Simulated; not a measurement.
# KYSe2 (I-III-VI2 or I-V-VI2 ordering on rocksalt lattice): Wannier functions and tight-binding models

Aim: build maximally localised Wannier functions for KYSe2 (I-III-VI2 or I-V-VI2 ordering on rocksalt lattice) from several sets of trial orbitals, and check spreads and centres, and how well the models interpolate the bands. Plan: PBE, anion s p, 4×4×4; PBE, anion s p, 4×4×2; PBE, anion s p, 6×6×4; PBE, anion p, 4×4×4; PBE, metal d and anion p, 4×4×4; PBE, metal d and anion p, disentangled, 4×4×4; PBE, metal d, 4×4×4; r2SCAN, anion s p, 4×4×4; r2SCAN, metal d and anion p, 4×4×4; r2SCAN, anion p, 4×4×4; HSE06, anion s p, 4×4×4; HSE06, anion p, 4×4×4 (level, trial orbitals, Wannier mesh).

Computed with an electronic-structure code (plane waves, PAW, unless a step's input says otherwise).

**1. The starting structure**

Symmetry: P4/mmm, No. 123, tetragonal system. Conventional cell: a = 4.320 Å, b = 4.320 Å, c = 5.868 Å, α = 90.00°, β = 90.00°, γ = 90.00°. K (site symmetry 4/mmm) has 6 Se at 2.93 to 3.05 Å as nearest neighbours. Se (site symmetry 4/mmm) has 2 K at 2.93 Å and 4 Y at 3.05 Å as nearest neighbours. Y (site symmetry 4/mmm) has 6 Se at 2.93 to 3.05 Å as nearest neighbours. Around Se (site symmetry 4/mmm) lie 2 Y at 2.93 Å and 4 K at 3.05 Å.

Coordinates:

```
CELL_PARAMETERS angstrom
4.31975 0.00000 0.00000
0.00000 4.31975 0.00000
0.00000 0.00000 5.86828
ATOMIC_POSITIONS crystal
K 0.00000 0.00000 0.00000
Se 0.00000 0.00000 0.50000
Y 0.50000 0.50000 0.50000
Se 0.50000 0.50000 0.00000
```

Cell and atoms come from an earlier r2SCAN relaxation.

**2. PBE, anion s p, 4×4×4**

File input.yaml:

```yaml
crystal:
  lattice:
    - [4.3197464662, 0.0, 0.0]
    - [0.0, 4.3197464662, 0.0]
    - [0.0, 0.0, 5.8682760692]
  atoms:
    - { symbol: K, position: [0.0, 0.0, 0.0] }
    - { symbol: Se, position: [0.0, 0.0, 0.5] }
    - { symbol: "Y", position: [0.5, 0.5, 0.5] }
    - { symbol: Se, position: [0.5, 0.5, 0.0] }
kpoints:
  mp_grid: { grid: [6, 6, 4] }
  band_path:
    path:
      - [[0.0, 0.0, 0.0], [1.436285053965e-51, 0.5, 0.0], [0.5, 0.5, 0.0], [0.0, 0.0, 0.0], [0.0, 0.0, 0.5], [1.436285053965e-51, 0.5, 0.5], [0.5, 0.5, 0.5], [0.0, 0.0, 0.5]]
      - [[1.436285053965e-51, 0.5, 0.0], [1.436285053965e-51, 0.5, 0.5]]
      - [[0.5, 0.5, 0.0], [0.5, 0.5, 0.5]]
    npoints: 10
hamiltonian:
  xc: pbe
scf:
  occupations: { method: fixed }
  n_extra_bands: 6
output:
  forces: false
  stress: false
  eigenvalues: true
  wannier:
    kmesh: [4, 4, 4]
    projections: [{ species: Se, l: s, shell: 4 }, { species: Se, l: p, shell: 4 }]
    minimise: true
    write_hr: true
    conv_tol: 1.0e-08
    max_iter: 3000
```

Command:

```
> dft run input.yaml --threads 4 --pin off --max-ram 3686MiB --backend cpu --events-out ev --progress --plain --runs-dir out
```

The program printed:

```text
Warning: RAYON_NUM_THREADS=4 ignored (pool sized by the plan → 4); use --threads N
scf.n_extra_bands = 6 over 26 filled bands (N_el = 52.0): the run solves 32 bands
Engine: dft, aarch64-unknown-linux-gnu
Pseudopotentials: kind: paw
Pseudopotential: K, paw, valence charge 9, recommended cutoff 420 eV (normal), K.paw
Pseudopotential: Se, paw, valence charge 16, recommended cutoff 420 eV (normal), Se.paw
Pseudopotential: Y, paw, valence charge 11, recommended cutoff 420 eV (normal), Y.paw
Functional definition: PBE
  parameter kappa = 0.804
  parameter beta = 0.06672455060314922
  exchange = pbe_x(kappa = kappa, mu = beta*pi^2/3)
  correlation = pbe_c(beta = beta)
Crystal: 4 atoms, lattice volume = 109.503 Å³
Basis set: ecut = 420 eV, 2123 PW (Γ)
Bands: 32, of which v1, the nominal top of the filled ones, is band 26 counted from 1 (25 counted from 0)
Symmetry: 16 space group operations
Space group: P4/mmm (ITA 123), of the structure as read, at distance tolerance 4.8e-5 Å
k-points: 30 of 144
Non-local potential: K, projectors of the file, l = 0: 3, l = 1: 2, l = 2: 2
Non-local potential: Se, projectors of the file, l = 0: 2, l = 1: 2, l = 2: 3, l = 3: 1
Non-local potential: Y, projectors of the file, l = 0: 3, l = 1: 2, l = 2: 2, l = 3: 1
PAW form: soft (Blöchl's): semilocal exchange-correlation on the pseudo side does not see the compensation charge
PAW one-centre angular grid: K, 110 points (default); XC on 64 Gauss nodes
PAW one-centre angular grid: Se, 590 points (default); XC on 64 Gauss nodes
PAW one-centre angular grid: Y, 590 points (default); XC on 64 Gauss nodes
Initial density: superposition of atomic densities (neutral atoms: chi_scale 0, normalization atom), corrected by the library's trained network
Initial wavefunctions: pseudopotential atomic-orbital guess
Functional: x = pbe(κ = 0.804, μ = 0.2195149727645171), c = pbe(β = 0.06672455060314922)
SCF iter   1: F=—  HF=-16330.439676 eV  |F-HF|=—  |Δ(HF+E_count)|=         —  Δρ=1.34e-3  dr2=3.34e-3  ethr=1.77e-3  ⟨swp⟩=4.6  Hψ=3225  notcnv=0  defer=80
preconditioner: auto → Resta (q_TF=auto, 2.410 Å⁻¹)  ε∞=3.9  [insulator: Δε(μ)=0.235 eV  Ē_g=9.706 eV  n_scr=28 (ndim 8)  ℏωp=16.6 eV  f_vac=0.006  ε∞_Penn≈3.9]
SCF iter   2: F=—  HF=-16330.437920 eV  |F-HF|=—  |Δ(HF+E_count)|=   1.76e-3  Δρ=7.98e-4  dr2=1.30e-3  ethr=6.43e-6  ⟨swp⟩=2.4  Hψ=1769  notcnv=0  defer=120
SCF iter   3: F=—  HF=-16330.437729 eV  |F-HF|=—  |Δ(HF+E_count)|=   1.90e-4  Δρ=2.68e-4  dr2=1.27e-4  ethr=2.51e-6  ⟨swp⟩=2.0  Hψ=1623  notcnv=0  defer=120
SCF iter   4: F=—  HF=-16330.437651 eV  |F-HF|=—  |Δ(HF+E_count)|=   7.79e-5  Δρ=1.37e-4  dr2=2.21e-5  ethr=2.45e-7  ⟨swp⟩=2.0  Hψ=1701  notcnv=0  defer=57
SCF iter   5: F=—  HF=-16330.437658 eV  |F-HF|=—  |Δ(HF+E_count)|=   6.52e-6  Δρ=3.45e-5  dr2=1.32e-6  ethr=4.24e-8  ⟨swp⟩=2.1  Hψ=1511  notcnv=0  defer=40
SCF iter   6: F=-16330.437658 eV  HF=-16330.437658 eV  |F-HF|=3.04e-8  |Δ(HF+E_count)|=   1.01e-7  Δρ=1.01e-5  dr2=8.98e-8  ethr=1.92e-10  ⟨swp⟩=6.7  Hψ=4014  notcnv=0
SCF 1 converged in 6 iterations: F = -16330.437658 eV  dr2 = 8.98e-8
NSCF: frozen V_eff on 93 k-points
NSCF: frozen V_eff on 22 k-points
the Wannier pass solved 22 of the 64 points of its mesh, and has the states at the others by symmetry: states obtained by the crystal's operations at points that were solved too leave a residual of 3.22e-13 eV (read by the count's bands and the next), within 6.67e-6 eV
SCF converged after 6 iterations
Free energy (F): -16330.437658 eV
Harris-Foulkes:  -16330.437658 eV  (|F-HF|=3.04e-8)
Internal energy: -16330.437658 eV  (E = F + TS)
E sigma→0 (E₀):  -16330.437658 eV
Fermi energy:    7.452278 eV
--- Per-component energies (eV) ---
  E_band       = -966.628217
  E_kinetic    = 798.139177
  E_local      = -6200.377129  (includes V_loc(G=0)·N_el)
  E_nonlocal   = -1130.853262
  E_hartree    = 2886.018722
  E_xc         = -519.092994
  E_vxc        = -563.227751  (∫ρ·V_xc dr)
  E_paw        = -7428.843146  (= ΣΔE_a)
  E_vpaw       = 357.650376  (= ΣTr[D̂ρ^β])
  E_aug_tail   = -0.001170  (compensation charges beyond the density's cutoff)
  E_ewald      = -4735.427855
  E_smearing   = -0.000000  (= −TS)
  E_closure    = 0.000000  (closes the sum)
  Σ components = -16330.437658   (vs F -16330.437658, Δ=0.00e0)
--- Band table (eV; the first three rows and the last of 30) ---
  k-point 0: bands = ["-39.5451", "-39.5399", "-39.4715", "-39.4715", "-39.4543", "-38.4275", "-38.4075", "-38.4075", "-38.3724", "-38.3690", "-35.9965", "-20.9162", "-15.9543", "-15.9543", "-15.8178", "-5.0592", "-4.7002", "-4.4841", "-4.4841", "-3.8463", "5.1264", "5.6392", "5.6392", "7.0358", "7.4523", "7.4523", "7.6447", "9.3426", "9.3640", "9.5281", "9.5281", "10.3781"]
  k-point 1: bands = ["-39.5451", "-39.5399", "-39.4715", "-39.4715", "-39.4543", "-38.4274", "-38.4075", "-38.4075", "-38.3724", "-38.3690", "-35.9967", "-20.9160", "-15.9542", "-15.9542", "-15.8206", "-5.4513", "-4.4834", "-4.4834", "-4.2058", "-3.7740", "4.8289", "5.6340", "5.6340", "5.9974", "7.1741", "7.1741", "7.6842", "9.3527", "9.4541", "10.1214", "10.1214", "12.0742"]
  k-point 2: bands = ["-39.5451", "-39.5399", "-39.4715", "-39.4715", "-39.4543", "-38.4272", "-38.4075", "-38.4075", "-38.3724", "-38.3690", "-35.9968", "-20.9159", "-15.9541", "-15.9541", "-15.8234", "-5.6491", "-4.4828", "-4.4828", "-3.8714", "-3.7286", "4.6057", "5.2369", "5.6300", "5.6300", "6.9645", "6.9645", "7.7257", "9.3630", "9.5144", "10.7315", "10.7315", "11.9985"]
  k-point 29: bands = ["-39.5453", "-39.5398", "-39.4715", "-39.4715", "-39.4542", "-38.4272", "-38.4076", "-38.4076", "-38.3724", "-38.3688", "-35.9932", "-20.9027", "-15.9947", "-15.9947", "-15.8161", "-5.4848", "-4.6082", "-4.6082", "-3.7760", "-3.5565", "4.4729", "4.4729", "4.8676", "5.6388", "6.0375", "6.0375", "10.1095", "10.1095", "10.2989", "10.5124", "10.8354", "13.2268"]
Wannier search: line search 1 of at most 3000: gauge-dependent spread (as the search counts it) 4.3499610 Å², largest recent change 9.6e-2 Å² and fall left 1.9e-4 Å² against conv_tol 1.0e-8 Å², 0 stops escaped
WARN: <dir> 32 periodic images of 32 elements of H(R) lie 4.88e-4 to 1.95e-3 Å beyond their element's nearest image, near the 9.77e-4 Å window within which an element is shared among its images; whether they share it moves the interpolated H(k) by 9.6e-3 eV (Frobenius norm, root mean square over the Brillouin zone); at the model's own mesh points H(k) does not change
```

It took 4 s on 4 threads of Arm Neoverse V2, shared host; peak memory 0.44 GiB.

wannier.win, as written (k points left out):

```
! dft wannier90 interface
! projections by site (counted from 0) and shell: 1 4S, 3 4S, 1 4P, 3 4P
! states of the run's bands (counted from 1): 21-26, combinations of 16-20
! their least projectability: 0.8512
num_bands = 8
num_wann  = 8
num_iter  = 2000
conv_tol = 1e-8
conv_window = 5
guiding_centres = true
write_hr = true

begin unit_cell_cart
Ang
  4.3197464662  0.0  0.0
  0.0  4.3197464662  0.0
  0.0  0.0  5.8682760692
end unit_cell_cart

begin atoms_frac
K  0.0  0.0  0.0
Se  0.0  0.0  0.5
Y  0.5  0.5  0.5
Se  0.5  0.5  0.0
end atoms_frac

mp_grid = 4 4 4
```

wannier.win names the bands that the functions span: 21-26, combinations of 16-20 (counted from 1; 26 are filled). Combinations are drawn from entangled bands, so such a model needn't follow any one band.

The head of wannier.spreads.toml:

```toml
omega_i_ang2 = 15.322235048508617
omega_d_ang2 = 0.0016923261698970102
omega_od_ang2 = 2.356866680466388
omega_total_ang2 = 17.6807940551449
least_projectability = 0.8511631093598442
b_vectors_match_mmn = true
n_iter = 96
converged = true
rejected_fitted_steps = 1
```

The functions (centres in Å, on-site energies from the top of the filled bands):

```csv
n,x,y,z,spread (Å²),on-site (eV),nearest atoms,distance (Å)
1,0.379,0.374,3.126,2.027,-5.353,Se2,0.57
2,1.822,2.496,0.263,2.344,-3.801,Se4,0.54
3,0.028,0.027,2.469,2.159,-3.851,Se2,0.47
4,-0.540,0.131,3.065,2.037,-5.328,Se2,0.57
5,0.124,-0.542,3.065,2.038,-5.326,Se2,0.57
6,2.099,2.221,-0.527,2.384,-4.190,Se4,0.53
7,2.675,2.270,0.127,2.346,-3.520,Se4,0.54
8,2.052,1.644,0.127,2.346,-3.519,Se4,0.54
```

The largest hoppings ⟨m, 0|H|n, R⟩, one of each Hermitian pair (signs follow the phases of the functions):

```csv
m,n,R,distance (Å),t (eV)
2,7,0 0 0,0.89,-2.598
2,8,0 0 0,0.89,2.597
1,3,0 0 0,0.82,2.509
7,8,0 0 0,0.88,2.482
1,4,0 0 0,0.95,2.420
1,5,0 0 0,0.95,2.419
4,5,0 0 0,0.95,-2.401
3,4,0 0 0,0.83,-2.369
3,5,0 0 0,0.83,-2.368
6,8,0 0 0,0.87,-2.193
6,7,0 0 0,0.87,2.193
2,6,0 0 0,0.88,2.063
2,3,0 1 0,3.39,0.222
6,6,0 0 1,5.87,0.219
```

Interpolated bands at the corners of the path, eV from the top of the filled bands:

```csv
point,e1,e2,e3,e4,e5,e6,e7,e8
Γ,-12.51,-11.30,-2.33,-1.81,-1.81,-0.42,0.00,0.00
X,-12.16,-10.63,-3.97,-2.75,-1.76,-1.70,-1.59,-0.60
M,-12.24,-11.18,-3.02,-3.02,-1.21,-1.02,-0.65,-0.65
Γ,-12.51,-11.30,-2.33,-1.81,-1.81,-0.42,0.00,0.00
Z,-12.59,-11.18,-2.85,-2.22,-1.82,-1.82,-0.49,-0.49
R,-11.99,-10.47,-4.29,-2.98,-2.80,-2.41,-0.95,-0.87
A,-12.19,-11.01,-2.98,-2.98,-2.58,-1.81,-1.41,-1.41
Z,-12.59,-11.18,-2.85,-2.22,-1.82,-1.82,-0.49,-0.49
X,-12.16,-10.63,-3.97,-2.75,-1.76,-1.70,-1.59,-0.60
R,-11.99,-10.47,-4.29,-2.98,-2.80,-2.41,-0.95,-0.87
M,-12.24,-11.18,-3.02,-3.02,-1.21,-1.02,-0.65,-0.65
A,-12.19,-11.01,-2.98,-2.98,-2.58,-1.81,-1.41,-1.41
```

Along the path each interpolated band stays within 0.52, 0.26, 0.06, 0.06, 0.04, 0.04, 0.05, 0.03 eV of the nearest computed level, from the lowest band up.

**3. PBE, anion s p, 4×4×2**

Edit input.yaml of step 2 so:

```diff
@@ -28,3 +28,3 @@
   wannier:
-    kmesh: [4, 4, 4]
+    kmesh: [4, 4, 2]
     projections: [{ species: Se, l: s, shell: 4 }, { species: Se, l: p, shell: 4 }]
@@ -34 +34,5 @@
     max_iter: 3000
+  write_density: true
+  write_potential: true
+  elf: true
+  volumetric_format: npy
```

Command:

```
> dft run input.yaml --threads 4 --pin off --max-ram 3686MiB --backend cpu --events-out ev --progress --plain --runs-dir out
```

The program printed, cut to the lines that bear on the results:

```text
Warning: RAYON_NUM_THREADS=4 ignored (pool sized by the plan → 4); use --threads N
scf.n_extra_bands = 6 over 26 filled bands (N_el = 52.0): the run solves 32 bands
[...]
Pseudopotentials: kind: paw
Pseudopotential: K, paw, valence charge 9, recommended cutoff 420 eV (normal), K.paw
Pseudopotential: Se, paw, valence charge 16, recommended cutoff 420 eV (normal), Se.paw
Pseudopotential: Y, paw, valence charge 11, recommended cutoff 420 eV (normal), Y.paw
[...]
SCF converged after 6 iterations
Free energy (F): -16330.437658 eV
[...]
E sigma→0 (E₀):  -16330.437658 eV
Fermi energy:    7.452278 eV
[...]
--- Band table (eV; the first three rows and the last of 30) ---
[...]
Wannier search: line search 1 of at most 3000: gauge-dependent spread (as the search counts it) 4.2235765 Å², largest recent change 7.8e-2 Å² and fall left 3.2e-4 Å² against conv_tol 1.0e-8 Å², 0 stops escaped
```

Wall time 3.5 s (4 threads of Arm Neoverse V2, shared host); peak memory 0.47 GiB.

wannier.win names the bands that the functions span: 21-26, combinations of 16-20 (counted from 1; 26 are filled). Combinations are drawn from entangled bands, so such a model needn't follow any one band.

The head of wannier.spreads.toml:

```toml
omega_i_ang2 = 14.020974755878143
omega_d_ang2 = 0.0016742126425120794
omega_od_ang2 = 2.307900946337747
omega_total_ang2 = 16.330549914858402
least_projectability = 0.8511631079519627
b_vectors_match_mmn = true
n_iter = 61
converged = true
rejected_fitted_steps = 2
```

The functions (centres in Å, on-site energies from the top of the filled bands):

```csv
n,x,y,z,spread (Å²),on-site (eV),nearest atoms,distance (Å)
1,-0.369,0.418,2.779,1.942,-5.533,Se2,0.58
2,1.821,2.556,0.192,2.096,-3.845,Se4,0.56
3,-0.011,0.008,3.390,2.095,-3.350,Se2,0.46
4,0.557,0.107,2.809,1.956,-5.460,Se2,0.58
5,-0.167,-0.540,2.802,1.953,-5.478,Se2,0.58
6,2.138,2.174,-0.525,2.084,-3.711,Se4,0.53
7,2.689,2.253,0.137,2.104,-3.702,Se4,0.55
8,2.000,1.650,0.152,2.101,-3.741,Se4,0.56
```

Along the path each interpolated band stays within 0.52, 0.26, 0.06, 0.07, 0.11, 0.22, 0.06, 0.14 eV of the nearest computed level, from the lowest band up.

**4. PBE, anion s p, 6×6×4**

Edit input.yaml of step 3 so:

```diff
@@ -28,3 +28,3 @@
   wannier:
-    kmesh: [4, 4, 2]
+    kmesh: [6, 6, 4]
     projections: [{ species: Se, l: s, shell: 4 }, { species: Se, l: p, shell: 4 }]
@@ -34,5 +34 @@
     max_iter: 3000
-  write_density: true
-  write_potential: true
-  elf: true
-  volumetric_format: npy
```

Command:

```
> dft run input.yaml --threads 4 --pin off --max-ram 3686MiB --backend cpu --events-out ev --progress --plain --runs-dir out
```

The program printed, cut to the lines that bear on the results:

```text
Warning: RAYON_NUM_THREADS=4 ignored (pool sized by the plan → 4); use --threads N
scf.n_extra_bands = 6 over 26 filled bands (N_el = 52.0): the run solves 32 bands
[...]
Pseudopotentials: kind: paw
Pseudopotential: K, paw, valence charge 9, recommended cutoff 420 eV (normal), K.paw
Pseudopotential: Se, paw, valence charge 16, recommended cutoff 420 eV (normal), Se.paw
Pseudopotential: Y, paw, valence charge 11, recommended cutoff 420 eV (normal), Y.paw
[...]
E sigma→0 (E₀):  -16330.437658 eV
Fermi energy:    7.452278 eV
[...]
--- Band table (eV; the first three rows and the last of 30) ---
[...]
Wannier search: line search 1 of at most 3000: gauge-dependent spread (as the search counts it) 4.4534314 Å², largest recent change 1.6e-1 Å² and fall left 2.5e-4 Å² against conv_tol 1.0e-8 Å², 0 stops escaped
Wannier search: line search 100 of at most 3000: gauge-dependent spread (as the search counts it) 2.3821794 Å², largest recent change 2.1e-7 Å² and fall left 3.4e-9 Å² against conv_tol 1.0e-8 Å², 1 stop escaped
```

Wall time 4.8 s (4 threads of Arm Neoverse V2, shared host); peak memory 0.46 GiB.

wannier.win names the bands that the functions span: 21-26, combinations of 16-20 (counted from 1; 26 are filled). Combinations are drawn from entangled bands, so such a model needn't follow any one band.

The head of wannier.spreads.toml:

```toml
omega_i_ang2 = 16.52902380651949
omega_d_ang2 = 0.001705861431891673
omega_od_ang2 = 2.3804675126170203
omega_total_ang2 = 18.9111971805684
least_projectability = 0.8511631090990263
b_vectors_match_mmn = true
n_iter = 137
converged = true
rejected_fitted_steps = 1
```

The functions (centres in Å, on-site energies from the top of the filled bands):

```csv
n,x,y,z,spread (Å²),on-site (eV),nearest atoms,distance (Å)
1,-0.128,0.532,3.070,2.283,-5.380,Se2,0.56
2,2.663,2.026,0.152,2.428,-3.630,Se4,0.54
3,-0.014,-0.014,2.481,2.330,-3.709,Se2,0.45
4,0.529,-0.139,3.072,2.283,-5.381,Se2,0.56
5,-0.383,-0.374,3.103,2.278,-5.390,Se2,0.56
6,2.136,2.133,-0.515,2.454,-4.046,Se4,0.52
7,1.797,1.814,0.205,2.427,-3.720,Se4,0.54
8,2.047,2.669,0.147,2.428,-3.621,Se4,0.54
```

Along the path each interpolated band stays within 0.52, 0.14, 0.02, 0.03, 0.01, 0.04, 0.01, 0.02 eV of the nearest computed level, from the lowest band up.

(Part 1 of 4 ends here.)
